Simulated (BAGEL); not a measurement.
# CH2BF3 (SMILES BC(F)(F)F) at HF/STO-3G (density fitting with qzvpp-jkfit)

Aim: the energy change on altering one bond length of CH2BF3 at HF/STO-3G (density fitting with qzvpp-jkfit), from 2 runs. 

The calculation is run with BAGEL 1.2.2.

2 further runs of the same task are left out: 1 that didn't finish, 1 set aside as unsound or not needed. Runs told in other sessions of the task aren't counted.

## Step 1: The molecule

The species is CH2BF3 (7 atoms), meant as a singlet with charge 0. As SMILES, `BC(F)(F)F`. The shape is that of a PBE0-D4/def2-TZVP optimisation.

Bond lengths: B1–C2 1.596 Å, C2–F3 1.340 Å, C2–F4 1.340 Å, C2–F5 1.356 Å, B1–H6 1.188 Å, B1–H7 1.188 Å. Angles: B1–C2–F3 114.9°, B1–C2–F4 114.9°, B1–C2–F5 105.4°, F3–C2–F4 106.7°, F3–C2–F5 107.2°, F4–C2–F5 107.2°, C2–B1–H6 118.3°, C2–B1–H7 118.3°, H6–B1–H7 123.2°.

## Step 2: The energy at HF/STO-3G (density fitting with qzvpp-jkfit)

calc.json reads:

```json
{ "bagel" : [

{
  "title" : "molecule",
  "basis" : "sto-3g",
  "df_basis" : "qzvpp-jkfit",
  "angstrom" : "true",
  "geometry" : [
    { "atom" : "B", "xyz" : [   -0.646000,    0.517900,   -0.478700 ] },
    { "atom" : "C", "xyz" : [    0.401500,   -0.396900,    0.305300 ] },
    { "atom" : "F", "xyz" : [    0.019900,   -0.762700,    1.536900 ] },
    { "atom" : "F", "xyz" : [    0.761000,   -1.518100,   -0.335100 ] },
    { "atom" : "F", "xyz" : [    1.515900,    0.364200,    0.439400 ] },
    { "atom" : "H", "xyz" : [   -1.356400,    1.230500,    0.153100 ] },
    { "atom" : "H", "xyz" : [   -0.634600,    0.497100,   -1.666700 ] }
  ]
},
{
  "title" : "hf"
},
{
  "title" : "print",
  "file" : "orbitals.molden",
  "orbitals" : "true"
}

]}
```

Run with:

```bash
$ BAGEL_NUM_THREADS=1 BAGEL calc.json > calc.out
```

What it wrote:

```text
* using 1 threads per process

  ===============================================================
  ===============================================================

  *** Geometry ***

  { "atom" : "B", "xyz" : [     -1.220763,      0.978689,     -0.904612 ] },
  { "atom" : "C", "xyz" : [      0.758725,     -0.750032,      0.576933 ] },
  { "atom" : "F", "xyz" : [      0.037606,     -1.441294,      2.904320 ] },
  { "atom" : "F", "xyz" : [      1.438082,     -2.868793,     -0.633247 ] },
  { "atom" : "F", "xyz" : [      2.864636,      0.688238,      0.830346 ] },
  { "atom" : "H", "xyz" : [     -2.563225,      2.325308,      0.289317 ] },
  { "atom" : "H", "xyz" : [     -1.199220,      0.939383,     -3.149607 ] },

  Number of auxiliary basis functions:      417

  Since a DF basis is specified, we compute 2- and 3-index integrals:
    o Being stored without compression. Storage requirement is 0.002 GB

  Number of basis functions:       27
  Number of electrons      :       40

    * METHOD: MOLECULE                             0.10

  *** RHF ***

  === Nuclear Repulsion ===
   179.0530450029

      * DIIS with orbital gradients will be used.

  === RHF iteration (sto-3g) ===
      0       -356.83995679          0.02907500           0.01
      1       -357.01537876          0.00783062           0.01
      2       -357.02798328          0.00162643           0.01
      3       -357.02932215          0.00023658           0.01
      4       -357.02934957          0.00004608           0.01
      5       -357.02935052          0.00000436           0.01
      6       -357.02935052          0.00000123           0.01
      7       -357.02935052          0.00000035           0.01
      8       -357.02935052          0.00000009           0.01
      9       -357.02935052          0.00000003           0.01
     10       -357.02935052          0.00000001           0.01
    * SCF iteration converged.

    * Permanent dipole moment:
           (    0.409108,    -0.296627,     0.281617) a.u.

    * METHOD: HF                                   0.16

    * METHOD: PRINT                                0.00

  ===============================================================
```

Run time: 0.4 s. Hardware: 1 thread of Arm Neoverse V2, shared host.

## Step 3: The distorted shape at the same level

calc.json reads:

```json
{ "bagel": [

{
  "title": "molecule",
  "basis": "sto-3g",
  "df_basis": "qzvpp-jkfit",
  "angstrom": true,
  "geometry": [
    { "atom": "B", "xyz": [   -0.077694,   -0.052166,   -0.984128 ] },
    { "atom": "C", "xyz": [    0.969806,   -0.966966,   -0.200128 ] },
    { "atom": "F", "xyz": [    0.588206,   -1.332766,    1.031472 ] },
    { "atom": "F", "xyz": [    1.329306,   -2.088166,   -0.840528 ] },
    { "atom": "F", "xyz": [    2.084206,   -0.205866,   -0.066028 ] },
    { "atom": "H", "xyz": [   -1.356400,    1.230500,    0.153100 ] },
    { "atom": "H", "xyz": [   -0.066294,   -0.072966,   -2.172128 ] }
  ]
},
{ "title": "hf" },
{ "title": "print", "file": "orbitals.molden", "orbitals": true }

]}
```

Run with:

```bash
$ BAGEL_NUM_THREADS=1 BAGEL calc.json > calc.out
```

What it wrote:

```text
* using 1 threads per process

  ===============================================================
  ===============================================================

  *** Geometry ***

  { "atom" : "B", "xyz" : [     -0.146820,     -0.098579,     -1.859732 ] },
  { "atom" : "C", "xyz" : [      1.832668,     -1.827301,     -0.378187 ] },
  { "atom" : "F", "xyz" : [      1.111548,     -2.518563,      1.949200 ] },
  { "atom" : "F", "xyz" : [      2.512024,     -3.946062,     -1.588368 ] },
  { "atom" : "F", "xyz" : [      3.938579,     -0.389030,     -0.124775 ] },
  { "atom" : "H", "xyz" : [     -2.563225,      2.325308,      0.289317 ] },
  { "atom" : "H", "xyz" : [     -0.125278,     -0.137886,     -4.104727 ] },

  Number of auxiliary basis functions:      417

  Since a DF basis is specified, we compute 2- and 3-index integrals:
    o Being stored without compression. Storage requirement is 0.002 GB

  Number of basis functions:       27
  Number of electrons      :       40

    * METHOD: MOLECULE                             0.10

  *** RHF ***

  === Nuclear Repulsion ===
   176.7952105686

      * DIIS with orbital gradients will be used.

  === RHF iteration (sto-3g) ===
      0       -356.52711785          0.03492986           0.01
      1       -356.76932609          0.01312216           0.01
      2       -356.80711723          0.00221215           0.01
      3       -356.80914986          0.00052709           0.01
      4       -356.80926985          0.00010890           0.01
      5       -356.80927497          0.00001898           0.01
      6       -356.80927511          0.00000344           0.01
      7       -356.80927512          0.00000078           0.01
      8       -356.80927512          0.00000028           0.01
      9       -356.80927512          0.00000007           0.01
     10       -356.80927512          0.00000002           0.01
     11       -356.80927512          0.00000001           0.01
    * SCF iteration converged.

    * Permanent dipole moment:
           (    0.262681,    -0.152325,     0.389179) a.u.

    * METHOD: HF                                   0.18

    * METHOD: PRINT                                0.00

  ===============================================================
```

It took 0.42 s on 1 thread of Arm Neoverse V2, shared host.

## Step 4: Results

Level: HF/STO-3G (density fitting with qzvpp-jkfit).

```
                                                         quantity          value
                                        first shape: total energy  -357.02935 Eh
                                       first shape: dipole moment         1.47 D
                                         first shape: HOMO energy      -10.28 eV
                                         first shape: LUMO energy        5.30 eV
                                       first shape: HOMO–LUMO gap       15.58 eV
                                    distorted shape: total energy  -356.80928 Eh
                                   distorted shape: dipole moment         1.25 D
                                     distorted shape: HOMO energy       -8.01 eV
                                     distorted shape: LUMO energy        5.24 eV
                                   distorted shape: HOMO–LUMO gap       13.25 eV
energy change with the B1–H6 bond stretched from 1.188 to 2.139 Å       5.989 eV
```

**Reading.** With the B1–H6 bond stretched from 1.188 to 2.139 Å the energy rises by 5.99 eV (578 kJ/mol). The first shape isn't relaxed at this level, so the change isn't measured from a minimum. A restricted reference can't describe the breaking bond well at this length. The minimal basis adds a large error of its own.
